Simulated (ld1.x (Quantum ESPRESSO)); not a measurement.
# Pseudopotential generation for zinc: ultrasoft, LDA (PW92)

Task: generate the file, and judge it by its errors in other configurations, its logarithmic derivatives, its ghosts and its cutoff.

Method: ld1.x (Quantum ESPRESSO) 7.5, LDA (PW92), scalar-relativistic.

## Step 1: Starting point

Typed settings, in words:

* element: zinc (Zn, Z = 30)
* type: ultrasoft
* frozen core: [Ne]
* valence charge: 20
* reference configuration: 3s2 3p6 3d10 4s1.5 4p0 (charge +0.5)
* partial waves: 3s (bound): rcut 0.95, rcutus 1.30 bohr; 4s (bound): rcut 0.95, rcutus 1.30 bohr; 3p (bound): rcut 1.00, rcutus 1.05 bohr; 4p (bound, empty): rcut 1.00, rcutus 1.05 bohr; 3d (bound): rcut 0.70, rcutus 0.95 bohr; 3d channel at -0.1 Ry: rcut 0.70, rcutus 0.95 bohr
* local potential: all-electron potential smoothed inside 0.85 bohr (lloc = -1)
* core correction: not asked for
* augmentation charge: built from norm-conserving waves at rcut, not smoothed further

The nodes and maxima of the atom's own shells, from an earlier all-electron run, set the scale for the radii.

All-electron outer shells of the reference configuration (LDA (PW92), scalar-relativistic, ld1.x):

```csv
shell,level (eV),outermost node (bohr),outermost maximum (bohr)
2s,-1160.76,0.07,0.19
2p,-1008.05,–,0.15
3s,-133.29,0.28,0.59
3p,-87.93,0.25,0.59
3d,-15.06,–,0.56
4s,-10.14,0.85,2.04
4p,-4.42,0.92,2.71
```

## Step 2: The generation run

Zn.in reads:

```
 &input
   title='Zn', zed=30., rel=1, dft='PW', iswitch=3,
   config='[Ar] 3d10 4s1.5 4p0',
   nld=3, rlderiv=1.40, eminld=-12.0, emaxld=5.0, deld=0.04
 /
 &inputp
   pseudotype=3, tm=.true., lloc=-1, rcloc=0.85,
   nlcc=.false.,
   file_pseudopw='Zn.UPF', file_wfcaegen='ae.wfc', file_wfcncgen='nc.wfc', file_beta='beta', file_chi='chi', file_wfcusgen='us.wfc'
 /
6
3S  1  0   2.00   0.00  0.95  1.30  0.0
4S  2  0   1.50   0.00  0.95  1.30  0.0
3P  2  1   6.00   0.00  1.00  1.05  0.0
4P  3  1   0.00   0.00  1.00  1.05  0.0
3D  3  2  10.00   0.00  0.70  0.95  0.0
3D  3  2   0.00  -0.10  0.70  0.95  0.0
 &test
   configts(1)='3s2 3p6 3d10 4s1.5 4p0'
 /
```

Run with:

```bash
$ ld1.x < Zn.in > Zn.out
```

What the program wrote to Zn.out (without the banner and most projector matrices):

```text
     Program LD1 v.7.5
     --------------------------- All-electron run ----------------------------

     Zn
     scalar relativistic calculation

     atomic number is 30.00
     dft =PW   lsd =0 sic =0 latt =0  beta=0.20 tr2=1.0E-14
     Exchange-correlation= PW
                           (   1   4   0   0   0   0   0)
     mesh =1201 r(mesh) =  99.36527 a.u. xmin = -7.00 dx = 0.01250
     1 Ry =  13.60569312 eV, c = 137.03599908

     n l     nl                  e(Ry)          e(Ha)          e(eV)
     1 0     1S 1( 2.00)      -699.1103      -349.5551     -9511.8796
     2 0     2S 1( 2.00)       -85.3142       -42.6571     -1160.7586
     2 1     2P 1( 6.00)       -74.0900       -37.0450     -1008.0463
     3 0     3S 1( 2.00)        -9.7965        -4.8982      -133.2880
     3 1     3P 1( 6.00)        -6.4627        -3.2314       -87.9301
     3 2     3D 1(10.00)        -1.1072        -0.5536       -15.0649
     4 0     4S 1( 1.50)        -0.7451        -0.3725       -10.1376
     4 1     4P 1( 0.00)        -0.3248        -0.1624        -4.4186

     final scf error:  7.4E-15 reached in  24 iterations

     Etot =   -3586.340570 Ry,   -1793.170285 Ha,  -48794.649228 eV

     Ekin =    3641.986430 Ry,    1820.993215 Ha,   49551.749722 eV
     Encl =   -8637.932410 Ry,   -4318.966205 Ha, -117525.057590 eV
     Eh   =    1546.921672 Ry,     773.460836 Ha,   21046.941560 eV
     Exc  =    -137.316262 Ry,     -68.658131 Ha,   -1868.282920 eV

     normalization and overlap integrals

     s(1S/1S) =  1.000000  <r> =   0.0504  <r2> =    0.0034  r(max) =   0.0329
     s(2S/2S) =  1.000000  <r> =   0.2266  <r2> =    0.0606  r(max) =   0.1894
     s(2P/2P) =  1.000000  <r> =   0.1985  <r2> =    0.0483  r(max) =   0.1513
     s(3S/3S) =  1.000000  <r> =   0.6825  <r2> =    0.5387  r(max) =   0.5908
     s(3P/3P) =  1.000000  <r> =   0.7143  <r2> =    0.6037  r(max) =   0.5908
     s(3D/3D) =  1.000000  <r> =   0.9051  <r2> =    1.1063  r(max) =   0.5620
     s(4S/4S) =  1.000000  <r> =   2.4910  <r2> =    7.1966  r(max) =   2.0366
     s(4P/4P) =  1.000000  <r> =   3.4372  <r2> =   13.9504  r(max) =   2.7150

     ------------------------ End of All-electron run ------------------------

     --------------------- Generating US pseudopotential ---------------------

      Generating local potential from pseudized AE potential:
      Matching radius rcloc =   0.8500

      Local pseudo, rcloc= 0.860 Estimated cut-off energy=    33.42 Ry

      Wfc   3S  rcut= 0.950  Using Troullier-Martins method
      Wfc-us  3S rcutus= 1.315  Estimated cut-off energy=    32.36 Ry

      Wfc   4S  rcut= 0.950  Using Troullier-Martins method
      Wfc-us  4S rcutus= 1.315  Estimated cut-off energy=    66.90 Ry

      Wfc   3P  rcut= 0.999  Using Troullier-Martins method
      Wfc-us  3P rcutus= 1.050  Estimated cut-off energy=    74.99 Ry

      Wfc   4P  rcut= 0.999  Using Troullier-Martins method
      Wfc-us  4P rcutus= 1.050  Estimated cut-off energy=   133.01 Ry

      Wfc   3D  rcut= 0.704  Using Troullier-Martins method
      Wfc-us  3D rcutus= 0.950  Estimated cut-off energy=   126.75 Ry

      Wfc   3D  rcut= 0.704  Using Troullier-Martins method
      Wfc-us  3D rcutus= 0.950  Estimated cut-off energy=   131.80 Ry

     ------------------- End of pseudopotential generation -------------------

     [... the all-electron block is printed once more ...]


     Computing logarithmic derivative in   1.40857
     Computing logarithmic derivative in   1.40857
     Computing the partial wave expansion
     R is outside the sphere for l=    0 j= 0.00
     R is outside the sphere for l=    0 j= 0.00
     R is outside the sphere for l=    1 j= 0.00
     R is outside the sphere for l=    1 j= 0.00
     R is outside the sphere for l=    2 j= 0.00
     R is outside the sphere for l=    2 j= 0.00

     ---------------------- Testing the pseudopotential ----------------------

     Zn
     scalar relativistic calculation

     atomic number is 30.00   valence charge is 20.00
     dft =PW   lsd =0 sic =0 latt =0  beta=0.20 tr2=1.0E-14
     mesh =1201 r(mesh) =  99.36527 xmin = -7.00 dx = 0.01250

     n l     nl             e AE (Ry)        e PS (Ry)    De AE-PS (Ry)
     1 0     3S   1( 2.00)       -9.79649       -9.91281        0.11632  !
     2 1     3P   1( 6.00)       -6.46274       -6.57748        0.11474  !
     3 2     3D   1(10.00)       -1.10725       -1.21957        0.11233  !
     2 0     4S   1( 1.50)       -0.74510       -0.64549       -0.09961  !
     3 1     4P   1( 0.00)       -0.32476       -0.30682       -0.01794  !

     eps = 7.8E-15  iter = 23

     Etot =   -3586.340570 Ry,   -1793.170285 Ha,  -48794.649228 eV
     Etotps =  -453.010317 Ry,    -226.505159 Ha,   -6163.519355 eV

     Ekin =     170.062154 Ry,      85.031077 Ha,    2313.813480 eV
     Encl =   -1048.030349 Ry,    -524.015175 Ha,  -14259.179316 eV
     Ehrt =     393.417576 Ry,     196.708788 Ha,    5352.718802 eV
     Ecxc =     -40.513574 Ry,     -20.256787 Ha,    -551.215255 eV
     Epseu=      72.053877 Ry,      36.026938 Ha,     980.342934 eV

     ---------------------- End of pseudopotential test ----------------------
```

Run time: 2.7 s. Hardware: 1 thread of Neoverse-V1, shared host. This counts the later configuration tests of the new file too.

All-electron and pseudo partial waves u(r) = r·R(r), from the program's wave files:

| r (bohr) | 3d AE | 3d PS |
| --- | --- | --- |
| 0.065 | 0.0458 | 0.0037 |
| 0.130 | 0.2107 | 0.0282 |
| 0.195 | 0.4298 | 0.0888 |
| 0.260 | 0.6393 | 0.1912 |
| 0.325 | 0.8075 | 0.3300 |
| 0.390 | 0.9257 | 0.4902 |
| 0.455 | 0.9973 | 0.6509 |
| 0.520 | 1.0306 | 0.7909 |
| 0.585 | 1.0350 | 0.8937 |
| 0.650 | 1.0190 | 0.9515 |
| 0.715 | 0.9893 | 0.9660 |
| 0.780 | 0.9509 | 0.9469 |
| 0.845 | 0.9075 | 0.9079 |
| 0.910 | 0.8617 | 0.8618 |
| 0.975 | 0.8151 | 0.8151 |
| 1.040 | 0.7690 | 0.7690 |
| 1.105 | 0.7240 | 0.7240 |
| 1.170 | 0.6806 | 0.6806 |
| 1.235 | 0.6392 | 0.6392 |
| 1.300 | 0.5999 | 0.5999 |
| 1.365 | 0.5626 | 0.5626 |
| 1.430 | 0.5275 | 0.5275 |
| 1.495 | 0.4945 | 0.4945 |
| 1.560 | 0.4635 | 0.4635 |
| 1.625 | 0.4343 | 0.4343 |
| 1.690 | 0.4070 | 0.4070 |

(Continued in part 2 of 2.)
